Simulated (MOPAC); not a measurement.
# C2H6OSi (SMILES CO[Si]C): AM1

What is the vertical ionisation energy of C2H6OSi at AM1? 

The calculation is run with MOPAC 23.2.5.

1 further run of the same task is left out (set aside as unsound or not needed).

**1. Starting point**

C2H6OSi: 10 atoms, total charge 0, spin state singlet. As SMILES, `CO[Si]C`. Geometry: optimised at AM1. This is one conformer, not always the lowest.

Bond lengths: C1–O2 1.391 Å, O2–Si3 1.728 Å, Si3–C4 1.792 Å, C1–H5 1.123 Å, C1–H6 1.120 Å, C1–H7 1.123 Å, C4–H8 1.118 Å, C4–H9 1.118 Å, C4–H10 1.117 Å. Some angles: C1–O2–Si3 124.3°, O2–Si3–C4 108.8°, O2–C1–H5 108.1°, O2–C1–H6 112.3°, O2–C1–H7 108.1°, Si3–C4–H8 112.4°, Si3–C4–H9 112.4°, Si3–C4–H10 111.9°, H5–C1–H6 109.6°, H5–C1–H7 109.2°.

**2. The harmonic vibrations at AM1**

Input file c2h6osi.mop:

```
AM1 FORCE THERMO(200,600,200) THREADS=1 AUX(PRECISION=6)
C2H6OSi

C -0.428499 1 1.256227 1 -0.782806 1
O 0.922553 1 1.158831 1 -0.466237 1
Si 1.627464 1 -0.162486 1 0.395893 1
C 0.340049 1 -1.343339 1 0.793175 1
H -0.520940 1 1.323666 1 -1.899546 1
H -1.016229 1 0.379301 1 -0.409796 1
H -0.826752 1 2.199501 1 -0.322527 1
H -0.165414 1 -1.745004 1 -0.119516 1
H -0.463002 1 -0.898693 1 1.431398 1
H 0.741344 1 -2.224453 1 1.351077 1
```

On the command line:

```bash
$ mopac c2h6osi.mop
```

c2h6osi.out:

```text
MOPAC v23.2.5
AM1 CALCULATION RESULTS
[...]
           Empirical Formula: C2 H6 O Si  =    10 atoms
      MOLECULAR POINT GROUP   :   Cs
[...]
 DIPOLE           X         Y         Z       TOTAL
 POINT-CHG.     2.053     0.414    -0.001     2.095
 HYBRID        -4.476     1.011    -0.000     4.589
 SUM           -2.423     1.425    -0.001     2.811
          GRADIENT NORM =   0.04302
[...]
          ZERO POINT ENERGY      49.586 KCAL/MOL
[...]
 FREQUENCY            86.62         C  4 -- H  8         +27.2% (628.0%)      0.5%
[...]
 FREQUENCY           142.52         C  1 -- H  6         +26.3% (382.2%)      0.0%
[...]
 FREQUENCY          3045.17         C  1 -- H  6         +58.7% ( 79.2%)     99.6%
[...]
 FREQUENCY          3050.26         C  4 -- H 10         +53.9% ( 75.6%)     99.0%
[...]
 FREQUENCY          3128.35         C  1 -- H  5         +33.8% ( 56.0%)     96.4%
[...]
 FREQUENCY          3152.86         C  4 -- H 10         +38.7% ( 59.8%)     97.5%
[...]
   TEMP. (K)   PARTITION FUNCTION   H.O.F.    ENTHALPY  HEAT CAPACITY ENTROPY
                                   KCAL/MOL   CAL/MOLE    CAL/K/MOL  CAL/K/MOL
 298.00  VIB.     0.2138D+02                  2112.2012    13.2165    13.1739
         ROT.     0.6912D+05                   888.2803     2.9808    25.1254
         INT.     0.1478D+07                  3000.4815    16.1973    38.2993
         TRA.     0.6173D+27                  1480.4672     4.9680    38.8244
         TOT.                      -37.446    4480.9486    21.1653    77.1237
 200.00  VIB.     0.6421D+01                  1001.7213     9.5144     8.7040
         ROT.     0.3800D+05                   596.1613     2.9808    23.9367
[...]
           FORCE CONSTANT IN CARTESIAN COORDINATES (Millidynes/A)
    ATOM   CHEMICAL       X               Y               Z
   NUMBER   SYMBOL  FORCE CONSTANT  FORCE CONSTANT  FORCE CONSTANT
      1       C        9.824920        8.026282        7.716496
      2       O       10.241998        4.141451        0.839348
      3      Si        3.296217        4.900796        0.309124
      4       C        6.506260        6.269619        6.779150
      5       H        1.444423        1.736716        3.670445
      6       H        1.636788        4.601915        0.628126
      7       H        1.444171        1.737355        3.670059
      8       H        2.266459        0.603633        3.606991
      9       H        2.265992        0.603595        3.607496
     10       H        1.890286        4.043423        0.643523
[...]
 * JOB ENDED NORMALLY *
[...]
```

Wall time 0.1 s (1 thread of Arm Neoverse V2, shared host).

**3. The doublet cation: the energy at AM1**

Input file job.mop:

```
AM1 DISP UHF CHARGE=1 1SCF THREADS=1 AUX(PRECISION=6)
C2H6OSi, AM1

C     -0.428499 1     1.256227 1    -0.782806 1
O      0.922553 1     1.158831 1    -0.466237 1
Si     1.627464 1    -0.162486 1     0.395893 1
C      0.340049 1    -1.343339 1     0.793175 1
H     -0.520940 1     1.323666 1    -1.899546 1
H     -1.016229 1     0.379301 1    -0.409796 1
H     -0.826752 1     2.199501 1    -0.322527 1
H     -0.165414 1    -1.745004 1    -0.119516 1
H     -0.463002 1    -0.898693 1     1.431398 1
H      0.741344 1    -2.224453 1     1.351077 1
```

On the command line:

```bash
$ mopac job.mop
```

job.out:

```text
MOPAC v23.2.5
AM1 CALCULATION RESULTS
[...]
           Empirical Formula: C2 H6 O Si  =    10 atoms
      MOLECULAR POINT GROUP   :   Cs
[...]
     SCF FIELD WAS ACHIEVED
[...]
                              SUM =        128.31484 KCAL/MOL = FINAL HEAT OF FORMATION
          TOTAL ENERGY            =       -735.20723 EV
          ELECTRONIC ENERGY       =      -2186.40012 EV
          CORE-CORE REPULSION     =       1451.19289 EV
          COSMO AREA              =        119.20 SQUARE ANGSTROMS
          COSMO VOLUME            =        110.08 CUBIC ANGSTROMS
          IONIZATION POTENTIAL    =         15.727011 EV
          ALPHA SOMO LUMO (EV)    =        -15.727 -7.081
          BETA  SOMO LUMO (EV)    =        -16.209 -6.855
          NO. OF ALPHA ELECTRONS  =         12
          NO. OF BETA  ELECTRONS  =         11
          MOLECULAR WEIGHT        =         74.1543         POINT GROUP:  Cs
[...]
                             CARTESIAN COORDINATES
   1    C       -0.428499000     1.256227000    -0.782806000
   2    O        0.922553000     1.158831000    -0.466237000
   3   Si        1.627464000    -0.162486000     0.395893000
   4    C        0.340049000    -1.343339000     0.793175000
   5    H       -0.520940000     1.323666000    -1.899546000
   6    H       -1.016229000     0.379301000    -0.409796000
   7    H       -0.826752000     2.199501000    -0.322527000
   8    H       -0.165414000    -1.745004000    -0.119516000
   9    H       -0.463002000    -0.898693000     1.431398000
  10    H        0.741344000    -2.224453000     1.351077000
           Empirical Formula: C2 H6 O Si  =    10 atoms
[...]
              NET ATOMIC CHARGES AND DIPOLE CONTRIBUTIONS
  ATOM NO.   TYPE          CHARGE      No. of ELECS.   s-Pop       p-Pop
    1          C          -0.057408        4.0574     1.24228     2.81512
    2          O          -0.492422        6.4924     1.84880     4.64362
    3         Si           1.427789        2.5722     1.03402     1.53820
    4          C          -0.703788        4.7038     1.28143     3.42236
    5          H           0.133053        0.8669     0.86695
    6          H           0.069953        0.9300     0.93005
    7          H           0.133468        0.8665     0.86653
    8          H           0.165683        0.8343     0.83432
    9          H           0.165748        0.8343     0.83425
   10          H           0.157924        0.8421     0.84208
 DIPOLE           X         Y         Z       TOTAL
 POINT-CHG.     3.104    -1.843     1.616     3.956
 HYBRID        -1.297    -0.370    -0.049     1.349
 SUM            1.808    -2.213     1.567     3.259
[...]
                    (S**2)  =    0.758987
[...]
 * JOB ENDED NORMALLY *
[...]
```

Wall time 0.02 s (1 thread of Arm Neoverse V2, shared host).

**4. Results**

Level: AM1.

| quantity | value |
| --- | --- |
| run 2, AM1: heat of formation | -37.4 kcal/mol |
| run 2, AM1: lowest harmonic wavenumber | 87 cm⁻¹ |
| run 2, AM1: highest harmonic wavenumber | 3153 cm⁻¹ |
| run 2, AM1: zero-point energy | 207.5 kJ/mol |
| doublet cation: total energy | -27.01837 Eh |
| doublet cation: HOMO energy (over α and β) | -15.73 eV |
| doublet cation: LUMO energy (over α and β) | -7.08 eV |
| doublet cation: heat of formation | 128.3 kcal/mol |
| doublet cation: ⟨S²⟩ | 0.759 |
| vertical ionisation energy (to the doublet cation) | 7.188 eV |

What this shows: The vertical ionisation energy comes to 7.19 eV (694 kJ/mol). All 24 modes (run 2, AM1) are real, so the shape is a minimum at this level.
